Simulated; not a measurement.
# Bi3H2: from a guess to a relaxed structure, part 3 of 4

Where does this trial cell of Bi3H2 go when cell and atoms are let free?

DFT PBE, scalar-relativistic, plane waves, PAW. Earlier steps stand in the parts before.

**4. Final relaxation**

The end of the coarse run is the new start.

The input, input.yaml:

```yaml
crystal:
  lattice:
    - [4.3339955161, 0.0, 0.0]
    - [0.0, 8.758709901, 0.0]
    - [0.0, 0.0, 23.8]
  atoms:
    - { symbol: Bi, position: [0.5, 0.7279924284, 0.2941176471] }
    - { symbol: Bi, position: [0.5, 0.2720075716, 0.2941176471] }
    - { symbol: Bi, position: [0.0, 0.0, 0.2941176471] }
    - { symbol: H, position: [0.5, 0.0, 0.2941176471] }
    - { symbol: H, position: [0.5, 0.5, 0.2941176471] }
  periodic: [true, true, false]
basis:
  ecutwfc: 420
kpoints:
  mp_grid: { grid: [10, 4, 1] }
hamiltonian:
  xc: pbe
scf:
  occupations: { method: gaussian, width: 0.1 }
output:
  forces: true
  stress: true
  eigenvalues: true
  write_density: true
  write_potential: true
  elf: true
  volumetric_format: npy
relax:
  adjacent_minimum: "off"
  f_tol: 0.01
  max_steps: 80
  cell: { stress_2d_tol: 0.02 }
```

Command:

```console
$ dft run input.yaml --threads 1 --pin off --max-ram 2560MiB --backend cpu --events-out ev --progress --plain --runs-dir out
```

Log:

```text
Warning: RAYON_NUM_THREADS=1 ignored (pool sized by the plan → 1); use --threads N
Engine: dft, x86_64-unknown-linux-gnu
Pseudopotentials: kind: paw
Pseudopotential: Bi, paw, valence charge 15, recommended cutoff 420 eV (normal), Bi.paw
Pseudopotential: H, paw, valence charge 1, recommended cutoff 420 eV (normal), H.paw
Functional definition: PBE
  parameter kappa = 0.804
  parameter beta = 0.06672455060314922
  exchange = pbe_x(kappa = kappa, mu = beta*pi^2/3)
  correlation = pbe_c(beta = beta)
Crystal: 5 atoms, lattice volume = 903.453 Å³
Basis set: ecut = 420 eV, 17685 PW (Γ), exchange–correlation on 60×120×320 points (8 copies of the dense FFT grid, shifted against one another)
Bands: 29, of which v1, the nominal top of the filled ones, is band 24 counted from 1 (23 counted from 0)
Symmetry: 8 space group operations
Space group: Pmmm (ITA 47), of the structure as read, at distance tolerance 9.7e-5 Å
k-points: 18 of 40
Non-local potential: Bi, projectors of the file, l = 0: 2, l = 1: 2, l = 2: 2, l = 3: 2
Non-local potential: H, projectors of the file, l = 0: 2, l = 1: 1
PAW form: soft (Blöchl's): semilocal exchange-correlation on the pseudo side does not see the compensation charge
PAW one-centre angular grid: Bi, 590 points (default); XC on 64 Gauss nodes
PAW one-centre angular grid: H, 110 points (default); XC on 64 Gauss nodes
Initial density: superposition of atomic densities (neutral atoms: chi_scale 0, normalization atom), corrected by the library's trained network
Initial wavefunctions: pseudopotential atomic-orbital guess
Functional: x = pbe(κ = 0.804, μ = 0.2195149727645171), c = pbe(β = 0.06672455060314922)
SCF iter   1: F=—  HF=-37217.179427 eV  |F-HF|=—  |Δ(HF+E_count)|=         —  Δρ=1.23e-3  dr2=5.78e-2  ethr=1.77e-3  ⟨swp⟩=13.6  Hψ=3619  notcnv=0
preconditioner: auto → LDOS  [metal: Δε(μ)=0.042 eV  Ē_g=4.558 eV  σ=0.100 eV  W_gap=0.24  n_scr=74 (ndim 8)  ℏωp=4.1 eV  f_vac=0.784  D(μ)=4.01/eV (n_scr^D=16)  β→1.0]
SCF iter   2: F=—  HF=-37217.181770 eV  |F-HF|=—  |Δ(HF+E_count)|=   2.34e-3  Δρ=5.88e-4  dr2=6.32e-3  ethr=1.23e-4  ⟨swp⟩=3.6  Hψ=1289  notcnv=0  defer=10
SCF iter   3: F=—  HF=-37217.181441 eV  |F-HF|=—  |Δ(HF+E_count)|=   3.29e-4  Δρ=2.85e-4  dr2=1.57e-3  ethr=1.35e-5  ⟨swp⟩=2.8  Hψ=992  notcnv=0  defer=10
SCF iter   4: F=—  HF=-37217.181226 eV  |F-HF|=—  |Δ(HF+E_count)|=   2.16e-4  Δρ=1.14e-4  dr2=1.36e-4  ethr=3.33e-6  ⟨swp⟩=3.2  Hψ=1116  notcnv=0  defer=10
SCF iter   5: F=—  HF=-37217.181221 eV  |F-HF|=—  |Δ(HF+E_count)|=   4.69e-6  Δρ=4.14e-5  dr2=1.88e-5  ethr=2.89e-7  ⟨swp⟩=2.6  Hψ=1051  notcnv=0  defer=10
SCF iter   6: F=—  HF=-37217.181134 eV  |F-HF|=—  |Δ(HF+E_count)|=   8.71e-5  Δρ=1.27e-5  dr2=1.93e-6  ethr=3.99e-8  ⟨swp⟩=3.1  Hψ=896  notcnv=0  defer=10
SCF iter   7: F=—  HF=-37217.181135 eV  |F-HF|=—  |Δ(HF+E_count)|=   9.09e-7  Δρ=3.35e-6  dr2=1.08e-7  ethr=4.10e-9  ⟨swp⟩=3.3  Hψ=1028  notcnv=0  defer=10
SCF iter   8: F=-37217.181135 eV  HF=-37217.181135 eV  |F-HF|=3.21e-8  |Δ(HF+E_count)|=   1.33e-7  Δρ=8.27e-7  dr2=8.37e-9  ethr=2.13e-10  ⟨swp⟩=23.8  Hψ=5787  notcnv=0
SCF 1 converged in 8 iterations: F = -37217.181135 eV  dr2 = 8.37e-9
relax step   1: F+E_penalty+E_count = -37217.18113482 eV  Δ(F+E_penalty+E_count) = +0.000e0 eV  max|allowed force component| = 1.027e-1 eV/Å  Δτ_max = 0.0000 Å  P = +0.059 N/m  Ω = 903.453 Å³  fix = [c, alpha, beta]  reactions: c -0.000 N/m  (8 SCF iters, dr2 threshold 1.00e-7 eV, accepted)
Crystal: 5 atoms, lattice volume = 903.781 Å³
Basis set: ecut = 420 eV, 17681 PW (Γ), exchange–correlation on 60×120×320 points (8 copies of the dense FFT grid, shifted against one another)
Initial density: handed on by an earlier stage of this run
Initial wavefunctions: those handed on with the density
iter 1 solved again at ethr=2.62e-6 eV; its pass at ethr=3.10e-3 eV (dr2=1.23e-3 eV) is discarded
SCF iter   1: F=—  HF=-37217.189413 eV  |F-HF|=—  |Δ(HF+E_count)|=         —  Δρ=3.59e-4  dr2=1.14e-3  ethr=2.62e-6  ⟨swp⟩=4.1  Hψ=4094  notcnv=0
preconditioner: auto → LDOS  [metal: Δε(μ)=0.036 eV  Ē_g=4.689 eV  σ=0.100 eV  W_gap=0.20  n_scr=74 (ndim 8)  ℏωp=4.1 eV  f_vac=0.784  D(μ)=3.61/eV (n_scr^D=12)  β→1.0]
SCF iter   2: F=—  HF=-37217.189396 eV  |F-HF|=—  |Δ(HF+E_count)|=   1.74e-5  Δρ=7.85e-5  dr2=1.16e-4  ethr=2.44e-6  ⟨swp⟩=2.2  Hψ=653  notcnv=0
SCF iter   3: F=—  HF=-37217.189323 eV  |F-HF|=—  |Δ(HF+E_count)|=   7.25e-5  Δρ=3.22e-5  dr2=4.16e-5  ethr=2.46e-7  ⟨swp⟩=3.8  Hψ=1094  notcnv=0
SCF iter   4: F=—  HF=-37217.189322 eV  |F-HF|=—  |Δ(HF+E_count)|=   1.42e-6  Δρ=1.13e-5  dr2=1.97e-6  ethr=8.86e-8  ⟨swp⟩=3.2  Hψ=979  notcnv=0
SCF iter   5: F=-37217.189322 eV  HF=-37217.189322 eV  |F-HF|=4.79e-8  |Δ(HF+E_count)|=   5.01e-7  Δρ=4.87e-6  dr2=3.24e-7  ethr=1.06e-9  ⟨swp⟩=22.2  Hψ=6964  notcnv=0
SCF 2 converged in 5 iterations: F = -37217.189322 eV  dr2 = 3.24e-7
relax step   2: F+E_penalty+E_count = -37217.18932203 eV  Δ(F+E_penalty+E_count) = -8.187e-3 eV  max|allowed force component| = 2.180e-1 eV/Å  Δτ_max = 0.0481 Å  P = +0.228 N/m  Ω = 903.781 Å³  energy of the carried Pulay correction = -1.659e-5 eV  fix = [c, alpha, beta]  reactions: c -0.000 N/m  (5 SCF iters, dr2 threshold 5.00e-7 eV, accepted)
Crystal: 5 atoms, lattice volume = 909.709 Å³
Basis set: ecut = 420 eV, 17825 PW (Γ), exchange–correlation on 60×120×320 points (8 copies of the dense FFT grid, shifted against one another)
iter 1 solved again at ethr=6.85e-7 eV; its pass at ethr=3.10e-3 eV (dr2=3.22e-4 eV) is discarded
SCF iter   1: F=—  HF=-37217.199614 eV  |F-HF|=—  |Δ(HF+E_count)|=         —  Δρ=1.64e-4  dr2=3.14e-4  ethr=6.85e-7  ⟨swp⟩=4.2  Hψ=3997  notcnv=0
preconditioner: auto → LDOS  [metal: Δε(μ)=0.027 eV  Ē_g=4.596 eV  σ=0.100 eV  W_gap=0.15  n_scr=74 (ndim 8)  ℏωp=4.1 eV  f_vac=0.784  D(μ)=3.62/eV (n_scr^D=12)  β→1.0]
SCF iter   2: F=—  HF=-37217.199518 eV  |F-HF|=—  |Δ(HF+E_count)|=   9.56e-5  Δρ=4.19e-5  dr2=4.90e-5  ethr=6.68e-7  ⟨swp⟩=2.2  Hψ=647  notcnv=0
SCF iter   3: F=—  HF=-37217.199522 eV  |F-HF|=—  |Δ(HF+E_count)|=   3.29e-6  Δρ=1.38e-5  dr2=4.30e-6  ethr=1.04e-7  ⟨swp⟩=2.9  Hψ=780  notcnv=0
SCF iter   4: F=-37217.199523 eV  HF=-37217.199523 eV  |F-HF|=1.06e-7  |Δ(HF+E_count)|=   1.39e-6  Δρ=5.03e-6  dr2=3.67e-7  ethr=1.06e-9  ⟨swp⟩=19.1  Hψ=6644  notcnv=0
SCF 3 converged in 4 iterations: F = -37217.199523 eV  dr2 = 3.67e-7
relax step   3: F+E_penalty+E_count = -37217.19952324 eV  Δ(F+E_penalty+E_count) = -1.020e-2 eV  max|allowed force component| = 1.037e-1 eV/Å  Δτ_max = 0.0096 Å  P = +0.070 N/m  Ω = 909.709 Å³  energy of the carried Pulay correction = -3.157e-4 eV  fix = [c, alpha, beta]  reactions: c -0.000 N/m  (4 SCF iters, dr2 threshold 5.00e-7 eV, accepted)
Crystal: 5 atoms, lattice volume = 916.891 Å³
Basis set: ecut = 420 eV, 17973 PW (Γ), exchange–correlation on 60×120×320 points (8 copies of the dense FFT grid, shifted against one another)
iter 1 solved again at ethr=1.84e-6 eV; its pass at ethr=3.10e-3 eV (dr2=8.66e-4 eV) is discarded
SCF iter   1: F=—  HF=-37217.206341 eV  |F-HF|=—  |Δ(HF+E_count)|=         —  Δρ=2.48e-4  dr2=8.78e-4  ethr=1.84e-6  ⟨swp⟩=3.2  Hψ=4111  notcnv=0
preconditioner: auto → LDOS  [metal: Δε(μ)=0.097 eV  Ē_g=4.633 eV  σ=0.100 eV  W_gap=0.43  n_scr=74 (ndim 8)  ℏωp=4.1 eV  f_vac=0.784  D(μ)=4.55/eV (n_scr^D=16)  β→1.0]
SCF iter   2: F=—  HF=-37217.206217 eV  |F-HF|=—  |Δ(HF+E_count)|=   1.24e-4  Δρ=6.11e-5  dr2=4.67e-5  ethr=1.84e-6  ⟨swp⟩=2.1  Hψ=634  notcnv=0
SCF iter   3: F=—  HF=-37217.206156 eV  |F-HF|=—  |Δ(HF+E_count)|=   6.05e-5  Δρ=2.05e-5  dr2=7.09e-6  ethr=9.94e-8  ⟨swp⟩=3.6  Hψ=1081  notcnv=0
SCF iter   4: F=—  HF=-37217.206158 eV  |F-HF|=—  |Δ(HF+E_count)|=   2.34e-6  Δρ=1.21e-5  dr2=1.60e-6  ethr=1.51e-8  ⟨swp⟩=2.9  Hψ=1019  notcnv=0
SCF iter   5: F=-37217.206159 eV  HF=-37217.206159 eV  |F-HF|=6.81e-8  |Δ(HF+E_count)|=   1.29e-7  Δρ=2.02e-6  dr2=8.30e-8  ethr=1.06e-9  ⟨swp⟩=21.1  Hψ=6193  notcnv=0
SCF 4 converged in 5 iterations: F = -37217.206159 eV  dr2 = 8.30e-8
  Residual-converged pass: ⟨swp⟩=1.1  Hψ=596  notcnv=0  max |occ|·‖R‖ = 7.0e-9 eV (tolerance 1.0e-8 eV)  dr2=8.30e-8  dr2_onsite=3.12e-9  max |Δocc| = 2.4e-10
relax step   4: F+E_penalty+E_count = -37217.20615861 eV  Δ(F+E_penalty+E_count) = -6.635e-3 eV  max|allowed force component| = 1.866e-2 eV/Å  Δτ_max = 0.0022 Å  P = -0.022 N/m  Ω = 916.891 Å³  energy of the carried Pulay correction = -6.755e-4 eV  fix = [c, alpha, beta]  reactions: c -0.000 N/m  (5 SCF iters, dr2 threshold 5.00e-7 eV, accepted)
Crystal: 5 atoms, lattice volume = 917.991 Å³
Basis set: ecut = 420 eV, 18041 PW (Γ), exchange–correlation on 60×120×320 points (8 copies of the dense FFT grid, shifted against one another)
iter 1 solved again at ethr=3.44e-7 eV; its pass at ethr=3.10e-3 eV (dr2=1.62e-4 eV) is discarded
SCF iter   1: F=—  HF=-37217.206768 eV  |F-HF|=—  |Δ(HF+E_count)|=         —  Δρ=8.00e-5  dr2=8.82e-5  ethr=3.44e-7  ⟨swp⟩=4.2  Hψ=3645  notcnv=0
preconditioner: auto → LDOS  [metal: Δε(μ)=0.086 eV  Ē_g=4.631 eV  σ=0.100 eV  W_gap=0.40  n_scr=74 (ndim 8)  ℏωp=4.1 eV  f_vac=0.784  D(μ)=4.96/eV (n_scr^D=16)  β→1.0]
SCF iter   2: F=—  HF=-37217.206721 eV  |F-HF|=—  |Δ(HF+E_count)|=   4.67e-5  Δρ=2.65e-5  dr2=6.54e-6  ethr=1.88e-7  ⟨swp⟩=2.0  Hψ=666  notcnv=0
SCF iter   3: F=—  HF=-37217.206666 eV  |F-HF|=—  |Δ(HF+E_count)|=   5.50e-5  Δρ=6.54e-6  dr2=8.18e-7  ethr=1.39e-8  ⟨swp⟩=3.5  Hψ=1011  notcnv=0
SCF iter   4: F=—  HF=-37217.206666 eV  |F-HF|=—  |Δ(HF+E_count)|=   5.24e-7  Δρ=3.60e-6  dr2=1.57e-7  ethr=1.74e-9  ⟨swp⟩=2.8  Hψ=1031  notcnv=0
SCF iter   5: F=-37217.206667 eV  HF=-37217.206667 eV  |F-HF|=1.02e-10  |Δ(HF+E_count)|=   7.24e-8  Δρ=1.03e-6  dr2=2.00e-8  ethr=4.63e-11  ⟨swp⟩=16.9  Hψ=6027  notcnv=0
SCF 5 converged in 5 iterations: F = -37217.206667 eV  dr2 = 2.00e-8
relax step   5: F+E_penalty+E_count = -37217.20666651 eV  Δ(F+E_penalty+E_count) = -5.079e-4 eV  max|allowed force component| = 1.414e-3 eV/Å  Δτ_max = 0.0003 Å  P = -0.013 N/m  Ω = 917.991 Å³  energy of the carried Pulay correction = -7.303e-4 eV  fix = [c, alpha, beta]  reactions: c -0.000 N/m  (5 SCF iters, dr2 threshold 2.18e-8 eV, accepted)
Crystal: 5 atoms, lattice volume = 918.109 Å³
iter 1 solved again at ethr=9.32e-8 eV; its pass at ethr=3.10e-3 eV (dr2=4.38e-5 eV) is discarded
SCF iter   1: F=—  HF=-37217.206848 eV  |F-HF|=—  |Δ(HF+E_count)|=         —  Δρ=4.47e-5  dr2=3.18e-5  ethr=9.32e-8  ⟨swp⟩=4.1  Hψ=3688  notcnv=0
preconditioner: auto → LDOS  [metal: Δε(μ)=0.009 eV  Ē_g=4.542 eV  σ=0.100 eV  W_gap=0.05  n_scr=74 (ndim 8)  ℏωp=4.1 eV  f_vac=0.784  D(μ)=5.19/eV (n_scr^D=16)  β→1.0]
SCF iter   2: F=—  HF=-37217.206820 eV  |F-HF|=—  |Δ(HF+E_count)|=   2.82e-5  Δρ=1.67e-5  dr2=2.92e-6  ethr=6.77e-8  ⟨swp⟩=2.3  Hψ=666  notcnv=0
SCF iter   3: F=—  HF=-37217.206774 eV  |F-HF|=—  |Δ(HF+E_count)|=   4.59e-5  Δρ=4.65e-6  dr2=3.97e-7  ethr=6.22e-9  ⟨swp⟩=3.8  Hψ=1056  notcnv=0
SCF iter   4: F=—  HF=-37217.206774 eV  |F-HF|=—  |Δ(HF+E_count)|=   2.55e-7  Δρ=2.97e-6  dr2=1.07e-7  ethr=8.44e-10  ⟨swp⟩=2.8  Hψ=1006  notcnv=0
SCF iter   5: F=—  HF=-37217.206774 eV  |F-HF|=—  |Δ(HF+E_count)|=   2.97e-8  Δρ=5.94e-7  dr2=6.33e-9  ethr=2.27e-10  ⟨swp⟩=3.1  Hψ=1112  notcnv=0
SCF iter   6: F=-37217.206774 eV  HF=-37217.206774 eV  |F-HF|=5.41e-9  |Δ(HF+E_count)|=   3.96e-9  Δρ=1.72e-7  dr2=5.42e-10  ethr=6.68e-12  ⟨swp⟩=17.4  Hψ=4997  notcnv=0
SCF 6 converged in 6 iterations: F = -37217.206774 eV  dr2 = 5.42e-10
relax step   6: F+E_penalty+E_count = -37217.20677408 eV  Δ(F+E_penalty+E_count) = -1.076e-4 eV  max|allowed force component| = 1.222e-3 eV/Å  Δτ_max = 0.0019 Å  P = +0.011 N/m  Ω = 918.109 Å³  energy of the carried Pulay correction = -7.362e-4 eV  fix = [c, alpha, beta]  reactions: c +0.000 N/m  (6 SCF iters, dr2 threshold 3.14e-9 eV, accepted)
Initial wavefunctions: pseudopotential atomic-orbital guess (no wavefunctions were taken with the density)
iter 1 solved again at ethr=6.58e-7 eV; its pass at ethr=3.10e-3 eV (dr2=3.09e-4 eV) is discarded
SCF iter   1: F=—  HF=-37217.201090 eV  |F-HF|=—  |Δ(HF+E_count)|=         —  Δρ=9.55e-5  dr2=2.77e-6  ethr=6.58e-7  ⟨swp⟩=6.0  Hψ=5437  notcnv=0
preconditioner: auto → LDOS  [metal: Δε(μ)=0.009 eV  Ē_g=4.539 eV  σ=0.100 eV  W_gap=0.05  n_scr=74 (ndim 8)  ℏωp=4.1 eV  f_vac=0.784  D(μ)=5.19/eV (n_scr^D=16)  β→1.0]
SCF iter   2: F=—  HF=-37217.207537 eV  |F-HF|=—  |Δ(HF+E_count)|=   6.45e-3  Δρ=3.14e-6  dr2=3.05e-7  ethr=5.90e-9  ⟨swp⟩=4.1  Hψ=1363  notcnv=0
SCF iter   3: F=—  HF=-37217.207535 eV  |F-HF|=—  |Δ(HF+E_count)|=   2.23e-6  Δρ=1.17e-6  dr2=3.42e-8  ethr=6.49e-10  ⟨swp⟩=3.0  Hψ=821  notcnv=0
SCF iter   4: F=—  HF=-37217.207537 eV  |F-HF|=—  |Δ(HF+E_count)|=   2.23e-6  Δρ=4.21e-7  dr2=2.41e-9  ethr=7.29e-11  ⟨swp⟩=3.4  Hψ=960  notcnv=0
SCF iter   5: F=—  HF=-37217.207537 eV  |F-HF|=—  |Δ(HF+E_count)|=   3.38e-8  Δρ=1.32e-7  dr2=3.04e-10  ethr=5.12e-12  ⟨swp⟩=3.3  Hψ=1150  notcnv=0
SCF iter   6: F=—  HF=-37217.207537 eV  |F-HF|=—  |Δ(HF+E_count)|=   6.61e-9  Δρ=5.16e-8  dr2=2.47e-11  ethr=1.00e-12  ⟨swp⟩=2.8  Hψ=1026  notcnv=0
SCF iter   7: F=-37217.207537 eV  HF=-37217.207537 eV  |F-HF|=1.16e-10  |Δ(HF+E_count)|=  7.28e-12  Δρ=1.27e-8  dr2=3.00e-12  ethr=1.00e-12  ⟨swp⟩=15.6  Hψ=3942  notcnv=0
SCF 7 converged in 7 iterations: F = -37217.207537 eV  dr2 = 3.00e-12
relax step   7: F+E_penalty+E_count = -37217.20753715 eV  Δ(F+E_penalty+E_count) = -7.631e-4 eV  max|allowed force component| = 1.466e-3 eV/Å  Δτ_max = 0.0000 Å  P = +0.011 N/m  Ω = 918.109 Å³  fix = [c, alpha, beta]  reactions: c +0.000 N/m  stress off target by 1.71e-2 N/m on what of the cell is left free  SCF on the basis re-selected at this cell (its energy is not comparable with the rows above)  (7 SCF iters)
basis re-selected at this cell: Δ(F+E_penalty+E_count) = -7.631e-4 eV, ΔP = +0.000 N/m vs the last step (what re-selecting the basis moved, of the pressure what is left beyond the Pulay correction that the steps carried, after the strain that the cell walked since its last selection, with what the two solves' SCF thresholds leave and, on support functions, any second-order correction that the steps lacked; it is no measure of the basis error at this ecutwfc). This SCF's stress stands 1.71e-2 N/m from its target on what of the cell is left free (relax.cell.stress_2d_tol is 2.00e-2 N/m) and its largest allowed force component is 1.47e-3 eV/Å (relax.f_tol is 1.00e-2 eV/Å): within both
SCF converged after 7 iterations
Free energy (F): -37217.207537 eV
Harris-Foulkes:  -37217.207537 eV  (|F-HF|=1.16e-10)
Internal energy: -37217.181596 eV  (E = F + TS)
E sigma→0 (E₀):  -37217.194567 eV
Entropy (-TS):   -0.025941 eV (-5.188 meV/atom)
Fermi energy:    -4.712617 eV
--- Per-component energies (eV) ---
  E_band       = -985.997399
  E_kinetic    = 929.424085
  E_local      = -32704.880175  (includes V_loc(G=0)·N_el)
  E_nonlocal   = 1682.342382
  E_hartree    = 15208.290247
  E_xc         = -468.014948
  E_vxc        = -450.546066  (∫ρ·V_xc dr)
  E_paw        = -31989.943262  (= ΣΔE_a)
  E_vpaw       = -858.914554  (= ΣTr[D̂ρ^β])
  E_aug_tail   = -0.003366  (compensation charges beyond the density's cutoff)
  E_ewald      = 10125.603440
  E_smearing   = -0.025941  (= −TS)
  E_closure    = 0.000000  (closes the sum)
  Σ components = -37217.207537   (vs F -37217.207537, Δ=0.00e0)
--- Forces (eV/Å), atoms counted from 1 ---
  atom   1  Bi     0.00000000    -0.00146577     0.00000000
  atom   2  Bi     0.00000000     0.00146577     0.00000000
  atom   3  Bi     0.00000000     0.00000000     0.00000000
  atom   4  H      0.00000000     0.00000000     0.00000000
  atom   5  H      0.00000000     0.00000000     0.00000000
  max |Σ_I F_I| component: 2.17e-19 eV/Å
--- 2D stress c σ (N/m, compression-positive) ---
        0.017096       0.000000      -0.000000
        0.000000       0.004580       0.000000
       -0.000000       0.000000       0.000000
  P = ½ c Tr σ = 0.0108 N/m
--- Band table (eV; the first three rows and the last of 18) ---
  k-point 0: bands = ["-27.5448", "-27.4961", "-27.3636", "-27.3560", "-27.3521", "-27.3440", "-27.3415", "-27.3216", "-27.2996", "-27.2703", "-27.2243", "-27.2154", "-27.2085", "-27.1941", "-27.1919", "-16.8608", "-15.0072", "-14.2367", "-8.8715", "-6.4804", "-6.2550", "-6.0319", "-5.7032", "-4.8281", "-3.8444", "-3.7455", "-2.1204", "-2.0682", "-1.2531"]
  k-point 1: bands = ["-27.5458", "-27.4879", "-27.3771", "-27.3632", "-27.3560", "-27.3449", "-27.3388", "-27.3050", "-27.2969", "-27.2720", "-27.2247", "-27.2156", "-27.2083", "-27.1939", "-27.1935", "-16.8098", "-15.3494", "-13.8206", "-9.0537", "-6.9513", "-6.4249", "-6.2233", "-5.0805", "-4.4667", "-4.0218", "-3.4552", "-1.9555", "-1.8699", "-1.0411"]
  k-point 2: bands = ["-27.5468", "-27.4774", "-27.3970", "-27.3632", "-27.3560", "-27.3457", "-27.3361", "-27.2955", "-27.2940", "-27.2741", "-27.2251", "-27.2158", "-27.2082", "-27.1952", "-27.1937", "-16.7485", "-15.5863", "-13.5046", "-9.2773", "-7.2822", "-6.3575", "-6.1895", "-5.2873", "-4.1740", "-3.8143", "-3.2132", "-1.6368", "-1.3683", "-1.0342"]
  k-point 17: bands = ["-27.4769", "-27.4396", "-27.3764", "-27.3729", "-27.3632", "-27.3597", "-27.3428", "-27.3349", "-27.2982", "-27.2724", "-27.2394", "-27.2178", "-27.2173", "-27.2042", "-27.1855", "-15.2999", "-15.2240", "-15.1258", "-10.0731", "-8.7269", "-7.7806", "-4.9060", "-4.9036", "-4.8089", "-4.7133", "-2.4260", "-1.1090", "0.0165", "0.2265"]
--- Relaxed structure (6 steps of the walk, 6 accepted, 1 SCFs on fresh bases) ---
  F+E_penalty+E_count = -37217.20753715 eV   max|allowed force component| = 1.466e-3 eV/Å   (the final SCF, on the basis selected at the relaxed cell)
  cell:  # Å, volume = 918.1089 Å³
    - [4.485012200804531, -7.015368051825311e-35, 8.166786219949838e-98]
    - [-1.4177581261083998e-34, 8.601092399252943, -4.645439944201089e-81]
    - [4.4847649544804326e-97, -1.2623031464869375e-80, 23.8]
  atoms:
    - { symbol: Bi, position: [0.5, 0.7323818871589971, 0.2941176471] }
    - { symbol: Bi, position: [0.5, 0.26761811284100284, 0.2941176471] }
    - { symbol: Bi, position: [-4.131321752690054e-36, 1.584455697776904e-19, 0.2941176471] }
    - { symbol: H, position: [0.5, 1.584455697776903e-19, 0.2941176471] }
    - { symbol: H, position: [0.5, 0.5, 0.2941176471] }
```

Run time: 6.3 min. Hardware: 1 thread of Intel Xeon at 2.70GHz, shared host; peak memory 1 GiB.

Step by step:

| step | energy from step 1 (eV/cell) | largest force component (eV/Å) | area (Å²) |
| --- | --- | --- | --- |
| 1 | 0.0000 | 0.1027 | 37.960 |
| 2 | -0.0082 | 0.2180 | 37.974 |
| 3 | -0.0184 | 0.1037 | 38.223 |
| 4 | -0.0250 | 0.0187 | 38.525 |
| 5 | -0.0255 | 0.0014 | 38.571 |
| 6 | -0.0256 | 0.0012 | 38.576 |
| 7 | -0.0264 | 0.0015 | 38.576 |

Step 1 is the start. The plane-wave basis is chosen anew at step 7, where the geometry repeats and the energy can jump.

|  | before | after |
| --- | --- | --- |
| a (Å) | 4.334 | 4.485 |
| b (Å) | 8.759 | 8.601 |
| γ (°) | 90.0 | 90.0 |
| area (Å²/atom) | 7.59 | 7.72 |
| thickness between outermost nuclei (Å) | 0.00 | 0.00 |
| shortest distance (Å) | 1.997 | 1.999 |
| layer group | pmmm (No. 37) | pmmm (No. 37) |

Density in a lattice plane of the grid's cell (edges 4.49 and 8.60 Å, at 0.294 of the third edge), which holds Bi and H.

Values in e/Å³, 12 rows by 6 columns:
```
2.58 0.64 0.20 0.30 0.20 0.64
0.18 0.17 0.44 1.32 0.44 0.17
0.06 0.15 2.17 7.57 2.17 0.15
0.03 0.09 0.94 4.09 0.94 0.09
0.01 0.03 0.18 0.47 0.18 0.03
0.01 0.02 0.19 1.61 0.19 0.02
0.01 0.03 0.18 0.47 0.18 0.03
0.03 0.09 0.94 4.09 0.94 0.09
0.06 0.15 2.17 7.57 2.17 0.15
0.18 0.17 0.44 1.32 0.44 0.17
2.58 0.64 0.20 0.30 0.20 0.64
8.17 2.25 0.32 1.54 0.32 2.25
```
Columns run along the first of these edges and rows up along the second, over one cell in 6 and 12 even steps from the bottom left corner. Atoms in the plane (fractional): Bi at (0.50, 0.73), Bi at (0.50, 0.27), Bi at (1.00, 0.00), H at (0.50, 0.00), H at (0.50, 0.50).

ELF in the same plane.

Ten even steps from '0' (0.01) to '9' (1.00):
```
124338983342
443222322234
333333333333
223443234432
124431113442
124441014442
013343334331
001233333210
000258985200
000389998300
000258985200
001233333210
013343334331
124441014442
124431113442
223443234432
333333333333
443222322234
124338983342
403349994330
```
Columns run along the first of these edges and rows up along the second, over one cell in 12 and 20 even steps from the bottom left corner. Atoms in the plane (fractional): Bi at (0.50, 0.73), Bi at (0.50, 0.27), Bi at (1.00, 0.00), H at (0.50, 0.00), H at (0.50, 0.50).

Both are smooth fields of the valence electrons: close to the nuclei they are not physical.

Outside the cores ELF peaks at 1.00 at H; 0.65 outside the outer layer, 1.8 Å from Bi; 0.65 beside Bi, off the lines to its neighbours, 1.6 Å from Bi.

(Continued in part 4 of 4.)
